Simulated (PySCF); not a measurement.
# CH2BF3O3: a tour of settings

Aim: see how CH2BF3O3 (`OB(O)OC(F)(F)F`) answers to the choice of functional, basis, grid and SCF options, and what happens with inputs that are wrong on purpose.

Computed with PySCF 2.14.0, with density-fitted response routines of our own, on a single molecule in the gas phase. Atoms count from 0, in the outputs and in this text.

**1. Starting geometry**

10 atoms, charge 0, multiplicity 1; geometry from: GFN2-xTB.

Bonds of the start (Å): O0–B1 1.33, B1–O2 1.33, B1–O3 1.44, O3–C4 1.30, C4–F5 1.33, C4–F6 1.35, C4–F7 1.35, O0–H8 0.96, O2–H9 0.96.

**2. Nuclear shieldings: OPBE/IGLO-II**

What the job is given:

```
{"job": {"kind": "nmr", "xc": "OPBE", "basis": "IGLO-II", "pop": false}, "charge": 0, "multiplicity": 1}
O      0.701068     1.508249    -0.578792
B      1.038269     0.312640    -0.109692
O      2.314764    -0.032428     0.026809
O      0.081480    -0.689590     0.284095
C     -1.207520    -0.536040     0.192185
F     -1.854913    -1.606945     0.636796
F     -1.682969     0.518545     0.892586
F     -1.641852    -0.321793    -1.069418
H     -0.217291     1.762786    -0.667407
H      2.477846    -0.910770     0.370310
```

Level: GIAO OPBE/IGLO-II NMR shielding, non-relativistic, gas phase.

Started as:

```bash
$ OMP_NUM_THREADS=1 python probes_run.py task.json out
```

The driver reads the jobs from task.json and runs them one after another.

Log:

```text
coarse grid: 9928 points
cycle   1  E = -589.0075525869  dE =  1.562e+00  |g| = 1.423e+00  |ddm| = 2.673e+00
cycle   2  E = -588.3082182603  dE =  6.993e-01  |g| = 2.518e+00  |ddm| = 1.834e+00
cycle   3  E = -589.3268075179  dE = -1.019e+00  |g| = 1.800e-01  |ddm| = 1.268e+00
cycle   4  E = -589.3304954654  dE = -3.688e-03  |g| = 1.259e-01  |ddm| = 1.600e-01
cycle   5  E = -589.3330294097  dE = -2.534e-03  |g| = 3.020e-02  |ddm| = 6.489e-02
cycle   6  E = -589.3331841077  dE = -1.547e-04  |g| = 4.218e-03  |ddm| = 1.829e-02
cycle   7  E = -589.3331856820  dE = -1.574e-06  |g| = 2.743e-03  |ddm| = 3.050e-03
final grid: 101600 points
cycle   8  E = -589.3921489596  dE = -3.651e-04  |g| = 3.907e-02  |ddm| = 4.124e-02
cycle   9  E = -589.3917480223  dE =  4.009e-04  |g| = 6.332e-02  |ddm| = 4.259e-02
cycle  10  E = -589.3923489675  dE = -6.009e-04  |g| = 4.663e-03  |ddm| = 2.915e-02
cycle  11  E = -589.3923523049  dE = -3.337e-06  |g| = 2.052e-03  |ddm| = 3.209e-03
cycle  12  E = -589.3923529901  dE = -6.853e-07  |g| = 5.404e-04  |ddm| = 1.119e-03
cycle  13  E = -589.3923530365  dE = -4.635e-08  |g| = 6.328e-05  |ddm| = 3.004e-04
cycle  14  E = -589.3923530369  dE = -4.342e-10  |g| = 3.993e-05  |ddm| = 5.069e-05
cycle  15  E = -589.3923530372  dE = -2.384e-10  |g| = 7.226e-06  |ddm| = 2.025e-05
converged SCF energy = -589.3923530372

GIAO shielding tensors (ppm)
atom      isotropic    diamagn.    paramagn.     s11        s22        s33       span
  0 O      251.087     388.344    -137.257    179.019    276.707    297.536    118.517
  1 B       91.891     197.027    -105.136     70.717     90.351    114.605     43.888
  2 O      247.028     385.391    -138.364    171.183    284.146    285.754    114.571
  3 O      181.915     398.875    -216.960    142.808    193.660    209.276     66.468
  4 C       62.451     241.145    -178.695     56.623     59.760     70.970     14.348
  5 F      240.151     470.385    -230.234    177.087    196.073    347.292    170.204
  6 F      230.818     475.205    -244.387    158.804    186.058    347.591    188.786
  7 F      230.242     475.038    -244.796    158.369    184.111    348.248    189.879
  8 H       28.238      32.360      -4.122     20.983     27.346     36.386     15.403
  9 H       28.768      31.507      -2.739     22.382     26.150     37.771     15.389
```

Wall time 28 s (1 thread of Arm Neoverse V1, shared host).

The references, computed at this level on geometries of the same kind, shield at (ppm): 1H TMS 32.00, 13C TMS 190.1, 19F CFCl3 159.1, 17O H2O 336.0. Their shielding less the atom's gives the shift. The references are single molecules in the gas phase, so shifts against H2O, NH3, PH3, H3PO4 or CFCl3 are not on the usual liquid scales and can be off by tens of ppm. Atoms listed in one row are averaged.

```
     atoms                        environment  σ (ppm)  δ (ppm)
        C4                         CF3 carbon     62.5    127.6
    H8, H9  hydrogen on an oxygen bonded to B    28.50     3.49
        O3              oxygen bonded to C, B    181.9    154.1
    O0, O2              oxygen bonded to B, H    249.1     87.0
        B1                boron bonded to 3 O     91.9        –
F5, F6, F7          fluorine of an OCF3 group    233.7    -74.6
```

**3. Excited states and response: KT3/def2-TZVP**

Settings changed since step 2:

```diff
@@ -1,2 +1,2 @@
-{"job": {"kind": "nmr", "xc": "OPBE", "basis": "IGLO-II", "pop": false}, "charge": 0, "multiplicity": 1}
+{"job": {"kind": "uv", "xc": "KT3", "basis": "def2-TZVP", "nstates": 12, "ntriplets": 0, "tda": true, "max_iter": 3, "scf": {"max_cycle": 73}}, "charge": 0, "multiplicity": 1}
 O      0.701068     1.508249    -0.578792
```

With the program's defaults for keys left out, this is: TDA KT3/def2-TZVP, vertical, gas phase, core orbitals frozen in the response.

Log:

```text
final grid: 101600 points
cycle   1  E = -596.8691476061  dE =  1.639e+00  |g| = 1.674e+00  |ddm| = 2.684e+00
cycle   2  E = -595.8473653970  dE =  1.022e+00  |g| = 2.958e+00  |ddm| = 2.479e+00
cycle   3  E = -597.2973234740  dE = -1.450e+00  |g| = 2.516e-01  |ddm| = 1.848e+00
cycle   4  E = -597.3056008487  dE = -8.277e-03  |g| = 1.594e-01  |ddm| = 2.383e-01
cycle   5  E = -597.3096877575  dE = -4.087e-03  |g| = 3.893e-02  |ddm| = 8.571e-02
cycle   6  E = -597.3099540168  dE = -2.663e-04  |g| = 6.333e-03  |ddm| = 2.698e-02
cycle   7  E = -597.3099588284  dE = -4.812e-06  |g| = 3.216e-03  |ddm| = 4.852e-03
cycle   8  E = -597.3099605487  dE = -1.720e-06  |g| = 6.644e-04  |ddm| = 2.170e-03
cycle   9  E = -597.3099606108  dE = -6.212e-08  |g| = 2.482e-04  |ddm| = 5.781e-04
cycle  10  E = -597.3099606227  dE = -1.191e-08  |g| = 6.896e-05  |ddm| = 2.181e-04
cycle  11  E = -597.3099606232  dE = -4.608e-10  |g| = 4.306e-05  |ddm| = 5.179e-05
cycle  12  E = -597.3099606235  dE = -3.312e-10  |g| = 3.725e-06  |ddm| = 2.187e-05
converged SCF energy = -597.3099606235

Static polarisability (au): isotropic 38.722, principal 31.079 39.819 45.270

Singlet excitations
state   eV       nm        f      main configurations
  1   7.9623    155.7   0.00053   H->L 1.00
  2   8.3596    148.3   0.00088   H-1->L 0.99
  3   8.5968    144.2   0.01497   H-2->L 0.99
  4   9.0056    137.7   0.01266   H->L+1 0.68, H->L+2 0.31
  5   9.1555    135.4   0.02437   H-3->L 0.97
  6   9.4020    131.9   0.00052   H-4->L 0.99
  7   9.4215    131.6   0.00162   H-1->L+1 0.69, H-1->L+2 0.30
  8   9.5973    129.2   0.00256   H-5->L 0.86, H-2->L+1 0.10
  9   9.6461    128.5   0.00033   H-2->L+1 0.74, H-1->L+2 0.11
 10   9.6643    128.3   0.00128   H-2->L+2 0.89
 11   9.7368    127.3   0.01663   H-6->L 0.98
 12   9.9157    125.0   0.02953   H->L+3 0.79
```

Wall time 40 s (1 thread of Arm Neoverse V1, shared host); peak memory 0.75 GiB.

**What went wrong.** The SCF converged, but the response equations did not within 3 iterations. Cure: allow more iterations. Numbers from the part that failed are no properties of the molecule.

**4. Indirect couplings: PBE0/pcJ-1**

Settings changed since step 3:

```diff
@@ -1,2 +1,2 @@
-{"job": {"kind": "uv", "xc": "KT3", "basis": "def2-TZVP", "nstates": 12, "ntriplets": 0, "tda": true, "max_iter": 3, "scf": {"max_cycle": 73}}, "charge": 0, "multiplicity": 1}
+{"job": {"kind": "j", "xc": "PBE0", "basis": "pcJ-1", "scf": {"aux": "def2-universal-jkfit"}}, "charge": 0, "multiplicity": 1}
 O      0.701068     1.508249    -0.578792
```

Method: PBE0/pcJ-1 indirect spin-spin coupling, non-relativistic, gas phase.

Log:

```text
final grid: 101600 points
cycle   1  E = -588.6648353338  dE =  1.582e+00  |g| = 1.323e+00  |ddm| = 2.697e+00
cycle   2  E = -588.4083111329  dE =  2.565e-01  |g| = 1.875e+00  |ddm| = 1.413e+00
cycle   3  E = -588.9497055320  dE = -5.414e-01  |g| = 9.053e-02  |ddm| = 8.498e-01
cycle   4  E = -588.9501987513  dE = -4.932e-04  |g| = 7.477e-02  |ddm| = 7.557e-02
cycle   5  E = -588.9510662945  dE = -8.675e-04  |g| = 7.573e-03  |ddm| = 3.535e-02
cycle   6  E = -588.9510752295  dE = -8.935e-06  |g| = 1.869e-03  |ddm| = 4.778e-03
cycle   7  E = -588.9510756430  dE = -4.135e-07  |g| = 8.806e-04  |ddm| = 1.184e-03
cycle   8  E = -588.9510757493  dE = -1.063e-07  |g| = 2.010e-04  |ddm| = 4.414e-04
cycle   9  E = -588.9510757547  dE = -5.452e-09  |g| = 3.891e-05  |ddm| = 1.069e-04
cycle  10  E = -588.9510757550  dE = -2.078e-10  |g| = 1.876e-05  |ddm| = 2.573e-05
converged SCF energy = -588.9510757550

Indirect spin-spin couplings (Hz)
  i      j    bonds     total        FC       PSO       DSO        SD
  0 O    1 B    1    -29.284   -33.169     4.294    -0.197    -0.212
  0 O    4 C    3      0.173     0.058     0.140    -0.025         -
  0 O    6 F    4      2.573     1.884     0.561    -0.057     0.185
  0 O    7 F    4      2.177     1.518     0.514    -0.050     0.196
  0 O    8 H    1    -98.092   -86.587   -11.052    -0.454         -
  0 O    9 H    3     -8.575    -8.794    -0.213     0.432         -
  1 B    2 O    1    -29.213   -33.269     4.481    -0.182    -0.242
  1 B    3 O    1     -7.836   -10.243     2.782    -0.266    -0.109
  1 B    4 C    2      0.289     0.340    -0.116     0.089    -0.025
  1 B    5 F    3      7.389     5.453     1.415    -0.459     0.980
  1 B    6 F    3     -0.409    -0.226    -0.207     0.140    -0.116
  1 B    7 F    3     -0.417    -0.287    -0.163     0.137    -0.103
  1 B    8 H    2      2.111     2.989     0.075    -0.862    -0.090
  1 B    9 H    2     -1.422    -0.384    -0.131    -0.822    -0.085
  2 O    4 C    3      0.087     0.307    -0.254     0.035         -
  2 O    5 F    4     -0.912     0.162    -0.834     0.156    -0.396
  2 O    7 F    4      0.166    -0.203     0.184     0.130     0.055
  2 O    8 H    3     -8.380    -8.549    -0.257     0.425         -
  2 O    9 H    1    -90.472   -78.600   -11.511    -0.361         -
  3 O    4 C    1     10.125     5.263     5.134    -0.272         -
  3 O    5 F    2    -38.030   -45.461     8.351    -0.022    -0.898
  3 O    6 F    2      6.095    -0.777     9.898     0.008    -3.034
  3 O    7 F    2      5.554    -1.476     9.966     0.008    -2.944
  3 O    8 H    3      0.019    -0.413     0.449    -0.018         -
  3 O    9 H    3     -1.086    -1.316     0.437    -0.208         -
  4 C    5 F    1   -313.945  -282.141   -40.078     1.615     6.659
  4 C    6 F    1   -319.354  -296.466   -33.078     1.652     8.538
  4 C    7 F    1   -320.299  -296.836   -33.552     1.650     8.439
  4 C    9 H    4      0.275     0.175     0.298    -0.198         -
  5 F    6 F    2     34.668    65.967   -72.515    -0.216    41.431
  5 F    7 F    2     34.109    66.691   -73.739    -0.222    41.379
  5 F    8 H    5     -0.309     0.174     0.780    -1.213    -0.050
  5 F    9 H    5      0.274     0.120     0.660    -0.500    -0.005
  6 F    7 F    2      0.907    64.582  -105.154    -0.021    41.500
  6 F    8 H    5     -0.684    -0.628    -2.418     2.449    -0.087
  6 F    9 H    5     -0.155    -0.139     1.007    -1.082     0.058
  7 F    8 H    5     -0.213    -0.210    -2.035     2.187    -0.154
  7 F    9 H    5     -0.185    -0.139     0.945    -1.030     0.038
  8 H    9 H    4      4.087     4.355     2.888    -3.157         -
```

Wall time 62 s (1 thread of Arm Neoverse V1, shared host); peak memory 0.89 GiB.

A choice of the couplings up to four bonds, sorted by the number of bonds, with means over like pairs; isotopes 11B, 13C, 19F, 1H, 17O:

```
 pair  bonds  J (Hz)  Fermi contact (Hz)  dihedral (°)
C4–F5      1  -317.9              -291.8             –
O0–H8      1   -94.3               -82.6             –
O0–B1      1   -29.2               -33.2             –
O3–C4      1    10.1                 5.3             –
B1–O3      1    -7.8               -10.2             –
F5–F6      2    23.2                65.7             –
O3–F5      2    -8.8               -15.9             –
O0–H9      3    -8.5                -8.7          -180
B1–F5      3     2.2                 1.6             –
H8–H9      4     4.1                 4.4             –
```

Means hide unlike values in this fixed geometry: F5–F6 from 0.9 to 34.7 Hz; O3–F5 from -38.0 to 6.1 Hz; B1–F5 from -0.4 to 7.4 Hz. They hold only if the pairs exchange fast.

The spin-dipole term was solved for some atoms only; pairs without it lack that part.

The response was solved for the nuclei of B, C, F, H alone, so couplings that need other nuclei can be missing.

Quadrupole couplings from the field gradients of the same density:

```
atom  isotope  eQq/h (MHz)     η
  O3      17O       -9.807  0.31
  O0      17O       -8.495  0.17
  O2      17O       -8.383  0.18
  B1      11B        2.136  0.95
```

Joined with the shifts from before (OPBE/IGLO-II, unscaled), the couplings predict the line list below for 500 MHz. Couplings to quadrupolar nuclei are left out.

1H NMR δ 3.49 (br s, 2H).

[end of part 1 of 2]
